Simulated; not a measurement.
# TiCl2: energy against volume, part 4 of 4

This session on TiCl2 sets out to follow energy and moments against volume.

DFT PBEsol, scalar-relativistic, plane waves, PAW. Earlier steps stand in the parts before.

### Step 7. V/V0 = 1.04, start: ferromagnetic

input.yaml

```yaml
crystal:
  lattice:
    - [6.0189159048, 0.0, 0.0]
    - [0.0, 6.0189159048, 0.0]
    - [0.0, 0.0, 3.5618378625]
  atoms:
    - { symbol: Ti, position: [0.0, 0.0, 0.0], spin: 1.0 }
    - { symbol: Ti, position: [0.5, 0.5, 0.5], spin: 1.0 }
    - { symbol: Cl, position: [0.2939519417, 0.2939519417, 0.0] }
    - { symbol: Cl, position: [0.7060480583, 0.7060480583, 0.0] }
    - { symbol: Cl, position: [0.7939519417, 0.2060480583, 0.5] }
    - { symbol: Cl, position: [0.2060480583, 0.7939519417, 0.5] }
basis:
  ecutwfc: 420
kpoints:
  mp_grid: { grid: [6, 6, 10] }
hamiltonian:
  xc: pbesol
scf:
  occupations: { method: gaussian, width: 0.1 }
  lower_state_search: "off"
output:
  forces: true
  stress: true
  eigenvalues: true
  populations: true
magnetization:
  spin_polarized: true
```

Command:

```console
> dft run input.yaml --threads 1 --pin off --max-ram 2560MiB --backend cpu --events-out ev --progress --plain --runs-dir out
```

Log:

```text
Warning: RAYON_NUM_THREADS=1 ignored (pool sized by the plan → 1); use --threads N
Engine: dft, aarch64-unknown-linux-gnu
Pseudopotentials: kind: paw
Pseudopotential: Ti, paw, valence charge 12, recommended cutoff 420 eV (normal), Ti.paw
Pseudopotential: Cl, paw, valence charge 7, recommended cutoff 420 eV (normal), Cl.paw
Functional definition: PBEsol
  exchange = pbesol_x
  correlation = pbesol_c
Crystal: 6 atoms, lattice volume = 129.036 Å³
Basis set: ecut = 420 eV, 2535 PW (Γ), exchange–correlation on 90×90×48 points (8 copies of the dense FFT grid, shifted against one another)
Bands: 33, of which v1, the nominal top of the filled ones, is band 26 counted from 1 (25 counted from 0)
Symmetry: 16 space group operations
Space group: P42/mnm (ITA 136), of the structure as read, at distance tolerance 5.1e-5 Å
Magnetic group: BNS 136.495 (UNI 1155), of the structure as read, at distance tolerance 5.1e-5 Å
k-points: 60 of 360
Non-local potential: Ti, projectors of the file, l = 0: 3, l = 1: 2, l = 2: 3, l = 3: 1
Non-local potential: Cl, projectors of the file, l = 0: 2, l = 1: 2, l = 2: 2
PAW form: soft (Blöchl's): semilocal exchange-correlation on the pseudo side does not see the compensation charge
PAW frozen core: Ti, regenerated for the run's functional, and the local potential with it (the file was generated under x = pbe(κ = 0.804, μ = 0.2195149727645171), c = pbe(β = 0.06672455060314922))
PAW frozen core: Cl, regenerated for the run's functional, and the local potential with it (the file was generated under x = pbe(κ = 0.804, μ = 0.2195149727645171), c = pbe(β = 0.06672455060314922))
PAW one-centre angular grid: Ti, 590 points (default); XC on 64 Gauss nodes
PAW one-centre angular grid: Cl, 110 points (default); XC on 64 Gauss nodes
Initial density: superposition of atomic densities (chi_scale 0.1, normalization cell, long waves kept (reshape's long-wave potential 0.00 eV rms))
Starting moments: Σ|m| = 2 μB on 2 of 6 sites
Initial wavefunctions: pseudopotential atomic-orbital guess
Functional: x = pbesol(κ = 0.804, μ = 0.12345679012345678), c = pbesol(β = 0.046)
SCF iter   1: F=—  HF=-9206.282005 eV  |F-HF|=—  |Δ(HF+E_count)|=         —  Δρ=9.95e-2 (↑9.95e-2 ↓6.13e-2)  dr2=5.68e1  dr2_m=6.27e-1  M=3.219 μB ∫|m|=3.425 μB  β_m=1.00  ethr=3.10e-3  ⟨swp⟩=6.5  Hψ=16981  notcnv=0
preconditioner: auto → Kerker (q_TF=auto, 2.345 Å⁻¹)  [metal: Δε(μ)=0.002 eV  Ē_g=5.971 eV  σ=0.100 eV  W_gap=0.01  n_scr=38 (ndim 8)  ℏωp=19.6 eV  f_vac=0.011  D(μ)=6.98/eV (n_scr^D=66)]
spin=Collinear: Kerker preconditioning applied to the charge; magnetization (m = ρ↑ − ρ↓) channel mixes plain (no charge-response kernel on spin).
SCF iter   2: F=—  HF=-9199.535793 eV  |F-HF|=—  |Δ(HF+E_count)|=    6.75e0  Δρ=2.27e-2 (↑2.27e-2 ↓1.17e-2)  dr2=2.36e0  dr2_m=9.22e-2  M=3.789 μB ∫|m|=3.852 μB  β_m=1.00  ethr=3.10e-3  ⟨swp⟩=3.0  Hψ=9687  notcnv=0  defer=103
SCF iter   3: F=—  HF=-9199.359316 eV  |F-HF|=—  |Δ(HF+E_count)|=   1.76e-1  Δρ=1.35e-2 (↑1.35e-2 ↓8.32e-3)  dr2=9.59e-1  dr2_m=1.60e-2  M=3.978 μB ∫|m|=4.070 μB  β_m=1.00  ethr=3.10e-3  ⟨swp⟩=2.3  Hψ=5812  notcnv=0  defer=104
SCF iter   4: F=—  HF=-9199.215830 eV  |F-HF|=—  |Δ(HF+E_count)|=   1.43e-1  Δρ=9.06e-3 (↑9.06e-3 ↓4.40e-3)  dr2=2.36e-1  dr2_m=1.31e-2  M=3.973 μB ∫|m|=4.057 μB  β_m=0.30  ethr=1.84e-3  ⟨swp⟩=3.9  Hψ=8017  notcnv=0  defer=103
Mixer restart at iter 4: flushing history
spin-set hold released at iteration 4 (site moments contracting): the magnetisation degrees of freedom join the quasi-Newton model from the next iteration; the mixer history was flushed
SCF iter   5: F=—  HF=-9199.205972 eV  |F-HF|=—  |Δ(HF+E_count)|=   9.86e-3  Δρ=5.21e-3 (↑5.21e-3 ↓3.16e-3)  dr2=9.89e-2  dr2_m=3.43e-3  M=3.986 μB ∫|m|=4.080 μB  β_m=0.57  ethr=4.54e-4  ⟨swp⟩=2.0  Hψ=5322  notcnv=0  defer=116
SCF iter   6: F=—  HF=-9199.217086 eV  |F-HF|=—  |Δ(HF+E_count)|=   1.11e-2  Δρ=1.22e-3 (↑1.22e-3 ↓1.11e-3)  dr2=1.68e-2  dr2_m=1.49e-4  M=3.997 μB ∫|m|=4.106 μB  β_m=0.78  ethr=1.90e-4  ⟨swp⟩=2.0  Hψ=6130  notcnv=0  defer=116
SCF iter   7: F=—  HF=-9199.221403 eV  |F-HF|=—  |Δ(HF+E_count)|=   4.32e-3  Δρ=5.29e-4 (↑5.29e-4 ↓5.09e-4)  dr2=4.67e-3  dr2_m=4.55e-6  M=3.997 μB ∫|m|=4.110 μB  β_m=0.89  ethr=3.22e-5  ⟨swp⟩=1.1  Hψ=4347  notcnv=0  defer=116
SCF iter   8: F=—  HF=-9199.223090 eV  |F-HF|=—  |Δ(HF+E_count)|=   1.69e-3  Δρ=2.88e-4 (↑2.88e-4 ↓1.19e-4)  dr2=1.55e-4  dr2_m=2.67e-5  M=3.997 μB ∫|m|=4.108 μB  β_m=0.95  ethr=8.97e-6  ⟨swp⟩=2.0  Hψ=5741  notcnv=0  defer=116
SCF iter   9: F=—  HF=-9199.223199 eV  |F-HF|=—  |Δ(HF+E_count)|=   1.09e-4  Δρ=6.60e-5 (↑6.60e-5 ↓4.08e-5)  dr2=1.29e-5  dr2_m=9.31e-7  M=3.997 μB ∫|m|=4.108 μB  β_m=0.97  ethr=2.97e-7  ⟨swp⟩=2.4  Hψ=6746  notcnv=0  defer=116
SCF iter  10: F=—  HF=-9199.223212 eV  |F-HF|=—  |Δ(HF+E_count)|=   1.29e-5  Δρ=2.06e-5 (↑2.06e-5 ↓1.36e-5)  dr2=1.18e-6  dr2_m=1.00e-7  M=3.997 μB ∫|m|=4.107 μB  β_m=0.98  ethr=2.49e-8  ⟨swp⟩=2.0  Hψ=6163  notcnv=0  defer=117
SCF iter  11: F=—  HF=-9199.223213 eV  |F-HF|=—  |Δ(HF+E_count)|=   1.04e-6  Δρ=5.51e-6 (↑5.51e-6 ↓4.16e-6)  dr2=1.08e-7  dr2_m=8.15e-9  M=3.997 μB ∫|m|=4.107 μB  β_m=0.99  ethr=2.27e-9  ⟨swp⟩=2.2  Hψ=6056  notcnv=0  defer=117
SCF iter  12: F=-9199.223213 eV  HF=-9199.223213 eV  |F-HF|=3.89e-10  |Δ(HF+E_count)|=   1.06e-7  Δρ=1.55e-6 (↑1.55e-6 ↓7.23e-7)  dr2=3.55e-9  dr2_m=6.27e-10  M=3.997 μB ∫|m|=4.107 μB  ethr=1.92e-10  ⟨swp⟩=7.5  Hψ=14048  notcnv=0
SCF 1 converged in 12 iterations: F = -9199.223213 eV  dr2 = 3.55e-9
SCF converged after 12 iterations
Magnetization: 3.9969 μB (27.9984 up, 24.0016 down)
Absolute magnetization: 4.1068 μB (∫|ρ↑−ρ↓|, with the PAW one-centre terms)
Spin contamination: 0.0146 ħ² per cell (⟨S²⟩ above its minimum at these occupations)
Per-site moments (μB) at R_I (Å): [(1.4481956466721422, 1.0310680341306087), (1.4481956466721426, 1.0310680341306087), (0.008000737789655002, 1.0310680341306087), (0.00800073778965512, 1.0310680341306087), (0.008000737789655389, 1.0310680341306087), (0.008000737789655373, 1.0310680341306087)]
Free energy (F): -9199.223213 eV
Harris-Foulkes:  -9199.223213 eV  (|F-HF|=3.89e-10)
Internal energy: -9199.203781 eV  (E = F + TS)
E sigma→0 (E₀):  -9199.213497 eV
Entropy (-TS):   -0.019433 eV (-3.239 meV/atom)
Fermi energy:    7.899590 eV
--- Per-component energies (eV) ---
  E_band       = -497.522996
  E_kinetic    = 1189.166959
  E_local      = -3384.560068  (includes V_loc(G=0)·N_el)
  E_nonlocal   = 142.495769
  E_hartree    = 1308.837243
  E_xc         = -615.606181
  E_vxc        = -726.480499  (∫ρ·V_xc dr)
  E_paw        = -4616.474096  (= ΣΔE_a)
  E_vpaw       = -335.822059  (= ΣTr[D̂ρ^β])
  E_aug_tail   = 0.000585  (compensation charges beyond the density's cutoff)
  E_ewald      = -3223.656488
  E_core_change = 0.592497  (= ΣΔE_core)
  E_smearing   = -0.019433  (= −TS)
  E_closure    = 0.000000  (closes the sum)
  Σ components = -9199.223213   (vs F -9199.223213, Δ=0.00e0)
--- Forces (eV/Å), atoms counted from 1 ---
  atom   1  Ti     0.00000000    -0.00000000     0.00000000
  atom   2  Ti     0.00000000     0.00000000     0.00000000
  atom   3  Cl     0.05835124     0.05835124     0.00000000
  atom   4  Cl    -0.05835124    -0.05835124     0.00000000
  atom   5  Cl     0.05835124    -0.05835124     0.00000000
  atom   6  Cl    -0.05835124     0.05835124     0.00000000
  max |Σ_I F_I| component: 1.39e-17 eV/Å
--- Stress (GPa, compression-positive) ---
       -2.211710       0.000000       0.000000
        0.000000      -2.211710       0.000000
        0.000000       0.000000      -2.247686
  P = ⅓ Tr σ = -2.2237 GPa (-22.237 kbar)
--- Band table (eV; the first three rows and the last of 120) ---
  k-point 0 ↑: bands = ["-50.0030", "-50.0025", "-26.4914", "-26.4914", "-26.4214", "-26.4214", "-26.3710", "-26.3693", "-10.0136", "-9.1988", "-9.1988", "-9.1322", "-0.3508", "1.0931", "1.3091", "1.6667", "1.6667", "2.4421", "2.4421", "2.7025", "3.7309", "3.7309", "3.7421", "4.1716", "6.5965", "6.7420", "7.3501", "7.5283", "7.5283", "8.5160", "8.6984", "9.5987", "9.5987"]
  k-point 1 ↑: bands = ["-50.0026", "-50.0022", "-26.4902", "-26.4902", "-26.4210", "-26.4210", "-26.3773", "-26.3757", "-9.9642", "-9.1915", "-9.1915", "-9.1184", "-0.2676", "1.1687", "1.3345", "1.6266", "1.6266", "2.4208", "2.4208", "2.4514", "3.4203", "3.6465", "3.6465", "4.1286", "6.7837", "6.8810", "7.3249", "7.5326", "7.5326", "8.5924", "8.6519", "9.5042", "9.5042"]
  k-point 2 ↑: bands = ["-50.0017", "-50.0013", "-26.4869", "-26.4869", "-26.4199", "-26.4199", "-26.3936", "-26.3923", "-9.8259", "-9.1724", "-9.1724", "-9.0886", "-0.0324", "1.3883", "1.3911", "1.5353", "1.5353", "1.9063", "2.3580", "2.3580", "2.7048", "3.4167", "3.4167", "3.9786", "7.1876", "7.2135", "7.2853", "7.5815", "7.5815", "8.5129", "8.7599", "9.4171", "9.4171"]
  k-point 59 ↓: bands = ["-48.5095", "-48.5095", "-25.0937", "-25.0937", "-24.8895", "-24.8895", "-24.8664", "-24.8664", "-9.1468", "-9.1468", "-9.1254", "-9.1254", "0.5426", "0.5426", "1.0739", "1.0739", "2.1267", "2.1267", "2.1770", "2.1770", "3.3215", "3.3215", "3.5977", "3.5977", "8.8894", "8.8894", "9.0620", "9.0620", "9.9656", "9.9656", "10.2683", "10.2683", "10.5542"]
--- Löwdin populations: 6 sites ---
  site symbol       q [e]    m [muB]
     0     Ti     11.2666     1.9697
     1     Ti     11.2666     1.9697
     2     Cl      7.3023    -0.0198
     3     Cl      7.3023    -0.0198
     4     Cl      7.3023    -0.0198
     5     Cl      7.3023    -0.0198
  spilling = 0.004958 (of n_electrons = 52.000000)
```

It took 42 s on 1 thread of Arm Neoverse V2, shared host; peak memory 0.61 GiB.

This run gives -1533.2022 eV/atom at zero smearing, pressure -2.22 GPa, largest force 0.083 eV/Å and no gap on the mesh. Site moments in spheres: Ti +1.45 (×2) μB; cell moment 4.00 μB.

### Step 8. V/V0 = 1.1, start: ferromagnetic

Changes to input.yaml since step 7:

```diff
@@ -2,5 +2,5 @@
   lattice:
-    - [6.0189159048, 0.0, 0.0]
-    - [0.0, 6.0189159048, 0.0]
-    - [0.0, 0.0, 3.5618378625]
+    - [6.1325070682, 0.0, 0.0]
+    - [0.0, 6.1325070682, 0.0]
+    - [0.0, 0.0, 3.6290581581]
   atoms:
```

Command:

```console
> dft run input.yaml --threads 1 --pin off --max-ram 2560MiB --backend cpu --events-out ev --progress --plain --runs-dir out
```

Log:

```text
[... 43 lines left out ...]
SCF 1 converged in 12 iterations: F = -9199.056162 eV  dr2 = 1.78e-8
SCF converged after 12 iterations
Magnetization: 4.0000 μB (28.0000 up, 24.0000 down)
Absolute magnetization: 4.1308 μB (∫|ρ↑−ρ↓|, with the PAW one-centre terms)
Spin contamination: 0.0155 ħ² per cell (⟨S²⟩ above its minimum at these occupations)
Per-site moments (μB) at R_I (Å): [(1.4889432740443256, 1.0505267239254523), (1.4889432740443262, 1.050526723925452), (0.0012483395133916842, 1.0505267239254525), (0.0012483395133917137, 1.050526723925452), (0.0012483395133921719, 1.0505267239254523), (0.0012483395133920086, 1.0505267239254523)]
Free energy (F): -9199.056162 eV
Harris-Foulkes:  -9199.056162 eV  (|F-HF|=2.88e-9)
Internal energy: -9199.034106 eV  (E = F + TS)
E sigma→0 (E₀):  -9199.045134 eV
Entropy (-TS):   -0.022056 eV (-3.676 meV/atom)
Fermi energy:    7.167621 eV
--- Per-component energies (eV) ---
  E_band       = -527.778546
  E_kinetic    = 1184.493381
  E_local      = -3470.294797  (includes V_loc(G=0)·N_el)
  E_nonlocal   = 142.723295
  E_hartree    = 1337.372548
  E_xc         = -613.711935
  E_vxc        = -723.927845  (∫ρ·V_xc dr)
  E_paw        = -4616.264331  (= ΣΔE_a)
  E_vpaw       = -335.523575  (= ΣTr[D̂ρ^β])
  E_aug_tail   = 0.000600  (compensation charges beyond the density's cutoff)
  E_ewald      = -3163.945364
  E_core_change = 0.592497  (= ΣΔE_core)
  E_smearing   = -0.022056  (= −TS)
  E_closure    = 0.000000  (closes the sum)
  Σ components = -9199.056162   (vs F -9199.056162, Δ=0.00e0)
--- Forces (eV/Å), atoms counted from 1 ---
  atom   1  Ti     0.00000000    -0.00000000     0.00000000
  atom   2  Ti     0.00000000     0.00000000     0.00000000
  atom   3  Cl     0.13163907     0.13163907     0.00000000
  atom   4  Cl    -0.13163907    -0.13163907     0.00000000
  atom   5  Cl     0.13163907    -0.13163907     0.00000000
  atom   6  Cl    -0.13163907     0.13163907     0.00000000
  max |Σ_I F_I| component: 2.78e-17 eV/Å
--- Stress (GPa, compression-positive) ---
       -4.762621       0.000000       0.000000
        0.000000      -4.762621       0.000000
        0.000000       0.000000      -4.935721
  P = ⅓ Tr σ = -4.8203 GPa (-48.203 kbar)
--- Band table (eV; the first three rows and the last of 120) ---
  k-point 0 ↑: bands = ["-50.7616", "-50.7613", "-27.2368", "-27.2368", "-27.1642", "-27.1642", "-27.1157", "-27.1145", "-10.4125", "-9.7058", "-9.7058", "-9.6350", "-0.7300", "0.7530", "0.8792", "1.1950", "1.1950", "1.9451", "1.9451", "2.1579", "3.1169", "3.1277", "3.1277", "3.5515", "6.0091", "6.1212", "6.6886", "6.8421", "6.8421", "7.7292", "7.8833", "8.7389", "8.7389"]
  k-point 1 ↑: bands = ["-50.7613", "-50.7610", "-27.2358", "-27.2358", "-27.1639", "-27.1639", "-27.1205", "-27.1194", "-10.3693", "-9.6986", "-9.6986", "-9.6238", "-0.6525", "0.8234", "0.9002", "1.1640", "1.1640", "1.9174", "1.9174", "1.9316", "2.8200", "3.0535", "3.0535", "3.5128", "6.1754", "6.2422", "6.6675", "6.8445", "6.8445", "7.7972", "7.8411", "8.6575", "8.6575"]
  k-point 2 ↑: bands = ["-50.7606", "-50.7604", "-27.2334", "-27.2334", "-27.1630", "-27.1630", "-27.1332", "-27.1322", "-10.2483", "-9.6797", "-9.6797", "-9.6003", "-0.4332", "0.9431", "1.0299", "1.0917", "1.0917", "1.4348", "1.8411", "1.8411", "2.1558", "2.8529", "2.8529", "3.3788", "6.5388", "6.5389", "6.6342", "6.8816", "6.8816", "7.7154", "7.9478", "8.5774", "8.5774"]
  k-point 59 ↓: bands = ["-49.2436", "-49.2436", "-25.8195", "-25.8195", "-25.6089", "-25.6089", "-25.5670", "-25.5670", "-9.6678", "-9.6678", "-9.6401", "-9.6401", "0.1295", "0.1295", "0.6816", "0.6816", "1.6069", "1.6069", "1.6732", "1.6732", "2.7756", "2.7756", "3.0096", "3.0096", "8.2576", "8.2576", "8.4402", "8.4402", "9.2108", "9.2108", "9.4682", "9.4682", "9.6787"]
--- Löwdin populations: 6 sites ---
  site symbol       q [e]    m [muB]
     0     Ti     11.2187     1.9886
     1     Ti     11.2187     1.9886
     2     Cl      7.3304    -0.0241
     3     Cl      7.3304    -0.0241
     4     Cl      7.3304    -0.0241
     5     Cl      7.3304    -0.0241
  spilling = 0.004630 (of n_electrons = 52.000000)
```

Wall time 46 s (1 thread of Arm Neoverse V2, shared host); peak memory 0.63 GiB.

Result: -1533.1742 eV/atom at zero smearing, pressure -4.82 GPa, largest force 0.186 eV/Å and no gap on the mesh. Site moments in spheres: Ti +1.49 (×2) μB; cell moment 4.00 μB.

### Step 9. V/V0 = 1.18, start: ferromagnetic

Changes to input.yaml since step 8:

```diff
@@ -2,5 +2,5 @@
   lattice:
-    - [6.1325070682, 0.0, 0.0]
-    - [0.0, 6.1325070682, 0.0]
-    - [0.0, 0.0, 3.6290581581]
+    - [6.2777087757, 0.0, 0.0]
+    - [0.0, 6.2777087757, 0.0]
+    - [0.0, 0.0, 3.7149847515]
   atoms:
```

Command:

```console
> dft run input.yaml --threads 1 --pin off --max-ram 2560MiB --backend cpu --events-out ev --progress --plain --runs-dir out
```

Log:

```text
[... 42 lines left out ...]
SCF 1 converged in 12 iterations: F = -9198.680218 eV  dr2 = 2.68e-8
SCF converged after 12 iterations
Magnetization: 4.0000 μB (28.0000 up, 24.0000 down)
Absolute magnetization: 4.1604 μB (∫|ρ↑−ρ↓|, with the PAW one-centre terms)
Spin contamination: 0.0166 ħ² per cell (⟨S²⟩ above its minimum at these occupations)
Per-site moments (μB) at R_I (Å): [(1.5370949291830471, 1.0754004456221746), (1.5370949291830471, 1.0754004456221746), (-0.006489173779240437, 1.0754004456221746), (-0.006489173779240581, 1.0754004456221746), (-0.006489173779240305, 1.0754004456221746), (-0.006489173779240346, 1.0754004456221746)]
Free energy (F): -9198.680218 eV
Harris-Foulkes:  -9198.680218 eV  (|F-HF|=1.09e-8)
Internal energy: -9198.654121 eV  (E = F + TS)
E sigma→0 (E₀):  -9198.667169 eV
Entropy (-TS):   -0.026097 eV (-4.349 meV/atom)
Fermi energy:    6.291776 eV
--- Per-component energies (eV) ---
  E_band       = -563.537364
  E_kinetic    = 1179.396964
  E_local      = -3576.898073  (includes V_loc(G=0)·N_el)
  E_nonlocal   = 143.077050
  E_hartree    = 1373.573578
  E_xc         = -611.552261
  E_vxc        = -721.009309  (∫ρ·V_xc dr)
  E_paw        = -4616.080330  (= ΣΔE_a)
  E_vpaw       = -335.257871  (= ΣTr[D̂ρ^β])
  E_aug_tail   = 0.000617  (compensation charges beyond the density's cutoff)
  E_ewald      = -3090.764162
  E_core_change = 0.592497  (= ΣΔE_core)
  E_smearing   = -0.026097  (= −TS)
  E_closure    = -0.000000  (closes the sum)
  Σ components = -9198.680218   (vs F -9198.680218, Δ=0.00e0)
--- Forces (eV/Å), atoms counted from 1 ---
  atom   1  Ti     0.00000000    -0.00000000     0.00000000
  atom   2  Ti     0.00000000     0.00000000     0.00000000
  atom   3  Cl     0.20862226     0.20862226     0.00000000
  atom   4  Cl    -0.20862226    -0.20862226     0.00000000
  atom   5  Cl     0.20862226    -0.20862226     0.00000000
  atom   6  Cl    -0.20862226     0.20862226     0.00000000
  max |Σ_I F_I| component: 2.78e-17 eV/Å
--- Stress (GPa, compression-positive) ---
       -7.036518       0.000000       0.000000
        0.000000      -7.036518       0.000000
        0.000000       0.000000      -7.325179
  P = ⅓ Tr σ = -7.1327 GPa (-71.327 kbar)
--- Band table (eV; the first three rows and the last of 120) ---
  k-point 0 ↑: bands = ["-51.6691", "-51.6689", "-28.1318", "-28.1318", "-28.0560", "-28.0560", "-28.0074", "-28.0066", "-10.8832", "-10.2944", "-10.2944", "-10.2228", "-1.1655", "0.3509", "0.3752", "0.6480", "0.6480", "1.3632", "1.3632", "1.5270", "2.3921", "2.4281", "2.4281", "2.8290", "5.2983", "5.3702", "5.8913", "6.0141", "6.0141", "6.7953", "6.9139", "7.7202", "7.7202"]
  k-point 1 ↑: bands = ["-51.6690", "-51.6688", "-28.1312", "-28.1312", "-28.0557", "-28.0557", "-28.0109", "-28.0101", "-10.8467", "-10.2875", "-10.2875", "-10.2144", "-1.0945", "0.3918", "0.4150", "0.6258", "0.6258", "1.3282", "1.3303", "1.3303", "2.1235", "2.3651", "2.3651", "2.7951", "5.4414", "5.4722", "5.8745", "6.0149", "6.0149", "6.8539", "6.8767", "7.6522", "7.6522"]
  k-point 2 ↑: bands = ["-51.6685", "-51.6683", "-28.1295", "-28.1295", "-28.0551", "-28.0551", "-28.0200", "-28.0194", "-10.7448", "-10.2696", "-10.2696", "-10.1970", "-0.8934", "0.4235", "0.5726", "0.5726", "0.6027", "0.8864", "1.2423", "1.2423", "1.5189", "2.1963", "2.1963", "2.6790", "5.7290", "5.7588", "5.8477", "6.0408", "6.0408", "6.7666", "6.9852", "7.5800", "7.5800"]
  k-point 59 ↓: bands = ["-50.1231", "-50.1231", "-26.6914", "-26.6914", "-26.4738", "-26.4738", "-26.4118", "-26.4118", "-10.2723", "-10.2723", "-10.2404", "-10.2404", "-0.3477", "-0.3477", "0.2227", "0.2227", "1.0034", "1.0034", "1.0866", "1.0866", "2.1375", "2.1375", "2.3265", "2.3265", "7.4914", "7.4914", "7.6925", "7.6925", "8.2990", "8.2990", "8.5237", "8.5237", "8.6447"]
--- Löwdin populations: 6 sites ---
  site symbol       q [e]    m [muB]
     0     Ti     11.1618     2.0078
     1     Ti     11.1618     2.0078
     2     Cl      7.3634    -0.0288
     3     Cl      7.3634    -0.0288
     4     Cl      7.3634    -0.0288
     5     Cl      7.3634    -0.0288
  spilling = 0.004286 (of n_electrons = 52.000000)
```

It took 48 s on 1 thread of Arm Neoverse V2, shared host; peak memory 0.65 GiB.

This run gives -1533.1112 eV/atom at zero smearing, pressure -7.13 GPa, largest force 0.295 eV/Å and no gap on the mesh. Site moments in spheres: Ti +1.54 (×2) μB; cell moment 4.00 μB.

### Step 10. What the volume changes

The cell is scaled evenly at fixed fractional positions; V0 is the volume of the base cell. Start: ferromagnetic. The moments by site are integrated in spheres around the atoms, sized by the neighbour distance.

```
V/V0  energy above the lowest (meV/atom)  pressure (GPa)  cell moment (μB)  site moments (μB)
0.80                                 183            18.1              0.24      Ti +0.08 (×2)
0.86                                80.2             9.0              1.04      Ti +0.35 (×2)
0.92                                26.4             5.2              3.28      Ti +1.13 (×2)
0.96                                6.60             2.5              3.78      Ti +1.32 (×2)
1.00                                0.00             0.0              3.96      Ti +1.41 (×2)
1.04                                5.92            -2.2              4.00      Ti +1.45 (×2)
1.10                                34.0            -4.8              4.00      Ti +1.49 (×2)
1.18                                97.0            -7.1              4.00      Ti +1.54 (×2)
```

### Step 11. Results

What follows sums up all 4 parts.

| quantity | value |
| --- | --- |
| lowest point, start “ferromagnetic” | V/V0 = 1.00 |

What this shows: For the start “ferromagnetic” the lowest point lies at V/V0 = 1.00. The pressure passes through zero near V/V0 = 1.000, about 20.68 Å³/atom. 
